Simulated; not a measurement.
# GeH2Cl− (SMILES [Cl][GeH2-]): levels of theory compared

Wanted: a comparison of 5 runs (BHLYP/STO-3G, CAM-B3LYP/STO-3G, UB3LYP/STO-3G, r2SCAN/STO-3G, wB97M-V/STO-3G) of GeH2Cl−. 

Program for the calculation: unnamed code.

6 further runs of the same task are left out: 5 that didn't finish, 1 set aside as unsound or not needed.

### Step 1. Starting point

The species is GeH2Cl− (4 atoms), meant as a singlet with charge -1. As SMILES, `[Cl][GeH2-]`. The Ge2–Cl1 distance was set to 5.802 Å, away from the relaxed value. At this shape a bond of the SMILES string is far longer than usual.

Bond lengths: Ge2–H3 1.756 Å, Ge2–H4 1.757 Å. Angles: H3–Ge2–H4 86.7°.

### Step 2. A single-point energy at BHLYP/STO-3G (run 1)

Input file input.yaml:

```yaml
crystal:
  periodic: [false, false, false]
  atoms:
    - symbol: Cl
      position_ang: [-3.969459, 2.184239, 2.781824]
    - symbol: Ge
      position_ang: [0.036260, -0.806600, -0.163840]
    - symbol: H
      position_ang: [0.151880, 0.384060, -1.448900]
    - symbol: H
      position_ang: [1.377880, 0.032810, 0.598330]
basis:
  gaussian:
    orbitals: STO-3G
total_charge: -1
hamiltonian:
  xc: {name: BHLYP}
accuracy: high
```

Started as:

```sh
$ dft run input.yaml --threads 1 --pin off --max-ram 2610MiB --events-out events.jsonl --progress --plain --runs-dir runs
```

Log:

```text
Warning: RAYON_NUM_THREADS=1 ignored (pool sized by the plan → 1); use --threads N
Functional definition: BHLYP
  name "BHLYP"
  parameter a = 0.5
  exchange = (1 - a)*b88_x + a*exact_x
  correlation = lyp_c
361 factors; integrals over basis functions are off by at most 1.6e-8 eV
mean field evaluation 1: about -68280.9858 eV, gradient 9.8e0 eV
mean field evaluation 2: about -68252.0246 eV, gradient 2.2e1 eV
mean field evaluation 4: about -68281.4583 eV, gradient 3.1e0 eV
mean field evaluation 8: about -68281.5027 eV, gradient 2.6e-1 eV
mean field evaluation 16: about -68281.5452 eV, gradient 1.3e-2 eV
mean field evaluation 32: about -68281.5486 eV, gradient 7.6e-2 eV
mean field evaluation 64: about -68281.2796 eV, gradient 4.1e0 eV
mean field -68281.54880905 eV, -2509.3006358365 hartree, gradient 1.7e-8 eV, S^2 0.000000; 4 other end points of the search recorded, 0 dependent functions left out
reference -68281.54883362 eV, -2509.3006367395 hartree; 26, 26 occupied and 3, 3 virtual orbitals, 361 factors
Total energy: -68281.54883362 eV, -2509.3006367395 hartree
```

It took 3.3 s on 1 thread of Arm Neoverse V1, shared host; peak memory 0.097 GiB.

### Step 3. A single-point energy at CAM-B3LYP/STO-3G (run 2)

Input file molecule.yaml:

```yaml
crystal:
  periodic: [false, false, false]
  atoms:
    - {symbol: Cl, position_ang: [-3.969459, 2.184239, 2.781824]}
    - {symbol: Ge, position_ang: [0.036260, -0.806600, -0.163840]}
    - {symbol: H, position_ang: [0.151880, 0.384060, -1.448900]}
    - {symbol: H, position_ang: [1.377880, 0.032810, 0.598330]}
basis:
  gaussian:
    orbitals: STO-3G
total_charge: -1
hamiltonian:
  xc: {name: CAM-B3LYP}
accuracy: high
```

Started as:

```sh
$ dft run molecule.yaml --threads 1 --pin off --max-ram 2610MiB --events-out events.jsonl --progress --plain --runs-dir runs
```

Log:

```text
Warning: RAYON_NUM_THREADS=1 ignored (pool sized by the plan → 1); use --threads N
Functional definition: CAM-B3LYP
  name "CAM-B3LYP"
  parameter alpha = 0.19
  parameter beta = 0.46
  parameter omega = 0.33/bohr
  parameter ac = 0.81
  exchange = (1 - alpha - beta)*b88_x + beta*b88_x_sr(omega) + alpha*exact_x + beta*exact_x_lr(omega)
  correlation = (1 - ac)*vwn5_c + ac*lyp_c
361 factors; integrals over basis functions are off by at most 1.6e-8 eV
133 factors; integrals over basis functions are off by at most 1.7e-9 eV
mean field evaluation 1: about -68279.0144 eV, gradient 1.2e1 eV
mean field evaluation 2: about -68250.0783 eV, gradient 2.4e1 eV
mean field evaluation 4: about -68279.6104 eV, gradient 3.4e0 eV
mean field evaluation 8: about -68251.4007 eV, gradient 1.9e1 eV
mean field evaluation 16: about -68279.7505 eV, gradient 1.5e-4 eV
mean field evaluation 32: about -68279.7450 eV, gradient 1.4e-1 eV
mean field -68279.75048661 eV, -2509.2345487056 hartree, gradient 2.9e-8 eV, S^2 0.000000; 6 other end points of the search recorded, 0 dependent functions left out
reference -68279.75050402 eV, -2509.2345493456 hartree; 26, 26 occupied and 3, 3 virtual orbitals, 361 factors
Total energy: -68279.75050402 eV, -2509.2345493456 hartree
```

Wall time 3.9 s (1 thread of Arm Neoverse V1, shared host); peak memory 0.1 GiB.

Runs 3 to 4 aren't shown in full; the table further down has their settings and results.

### Step 4. The energy at wB97M-V/STO-3G (run 5)

Input file in.yaml:

```yaml
crystal:
  periodic: [false, false, false]
  atoms:
    - {symbol: Cl, position_ang: [-3.969459, 2.184239, 2.781824]}
    - {symbol: Ge, position_ang: [0.036260, -0.806600, -0.163840]}
    - {symbol: H, position_ang: [0.151880, 0.384060, -1.448900]}
    - {symbol: H, position_ang: [1.377880, 0.032810, 0.598330]}
basis:
  gaussian: {orbitals: STO-3G}
hamiltonian: {xc: {name: wB97M-V}}
total_charge: -1
accuracy: high
```

Started as:

```sh
$ dft run in.yaml --threads 1 --pin off --max-ram 2610MiB --events-out events.jsonl --progress --plain --runs-dir runs
```

Log:

```text
Warning: RAYON_NUM_THREADS=1 ignored (pool sized by the plan → 1); use --threads N
Functional definition: wB97M-V
  name "wB97M-V"
  parameter omega = 0.3/bohr
  parameter cx = 0.15
  parameter cx01 = 1.007
  parameter cx10 = 0.259
  parameter css00 = 0.443
  parameter css04 = -1.437
  parameter css10 = -4.535
  parameter css20 = -3.390
  parameter css43 = 4.278
  parameter cos00 = 1.000
  parameter cos10 = 1.358
  parameter cos20 = 2.924
  parameter cos21 = -8.812
  parameter cos60 = -1.390
  parameter cos61 = 9.142
  parameter b = 6.0
  parameter c = 0.01
  gx(w, u) = 1 - cx + cx01*u + cx10*w
  gss(w, u) = css00 + css04*u^4 + css10*w + css20*w^2 + css43*w^4*u^3
  gos(w, u) = cos00 + cos10*w + (cos20 + cos21*u)*w^2 + (cos60 + cos61*u)*w^6
  exchange = spin_sum(e_x_unif_sr(omega)*gx(b97_w, b97_u_x)) + cx*exact_x_sr(omega) + exact_x_lr(omega)
  correlation = spin_sum(e_c_pw_mod_same_spin*gss(b97_w, b97_u_same))
      + integral(e_c_pw_mod_opposite_spin*gos(b97_w_opposite, b97_u_opposite)) + vv10(b, c)
361 factors; integrals over basis functions are off by at most 1.6e-8 eV
133 factors; integrals over basis functions are off by at most 1.1e-9 eV
mean field evaluation 1: about -68281.3924 eV, gradient 1.0e1 eV
mean field evaluation 2: about -68281.9168 eV, gradient 3.7e0 eV
mean field evaluation 4: about -68281.9959 eV, gradient 1.9e-1 eV
mean field evaluation 8: about -68281.9737 eV, gradient 1.6e-1 eV
mean field evaluation 16: about -68281.9947 eV, gradient 7.5e-3 eV
mean field evaluation 32: about -68281.9512 eV, gradient 1.1e0 eV
mean field -68281.99473659 eV, -2509.3170233712 hartree, gradient 6.4e-8 eV, S^2 0.000000; 6 other end points of the search recorded, 0 dependent functions left out
reference -68281.99473959 eV, -2509.3170234814 hartree; 26, 26 occupied and 3, 3 virtual orbitals, 361 factors
Total energy: -68281.99473959 eV, -2509.3170234814 hartree
```

Run time: 43 s. Hardware: 1 thread of Arm Neoverse V1, shared host; peak memory 0.27 GiB.

### Step 5. All runs side by side

| run | level | energy (Eh) | wall time |
| --- | --- | --- | --- |
| 1 | BHLYP/STO-3G | -2509.300637 | 3.3 s |
| 2 | CAM-B3LYP/STO-3G | -2509.234549 | 3.9 s |
| 3 | UB3LYP/STO-3G | -2509.212398 | 9.9 s |
| 4 | r2SCAN/STO-3G | -2509.286720 | 19 s |
| 5 | wB97M-V/STO-3G | -2509.317023 | 43 s |

### Step 6. Summary of results

| quantity | value |
| --- | --- |
| run 5: total energy | -2509.31702 Eh |

In words: Totals of different functionals can't be ranked against each other. In runs 1, 2, 3, 4, 5 the basis is minimal, so the values are rough. Spin contamination of the reference: run 3 ⟨S²⟩ = 0.36. All runs together took 79 s, the longest 43 s.
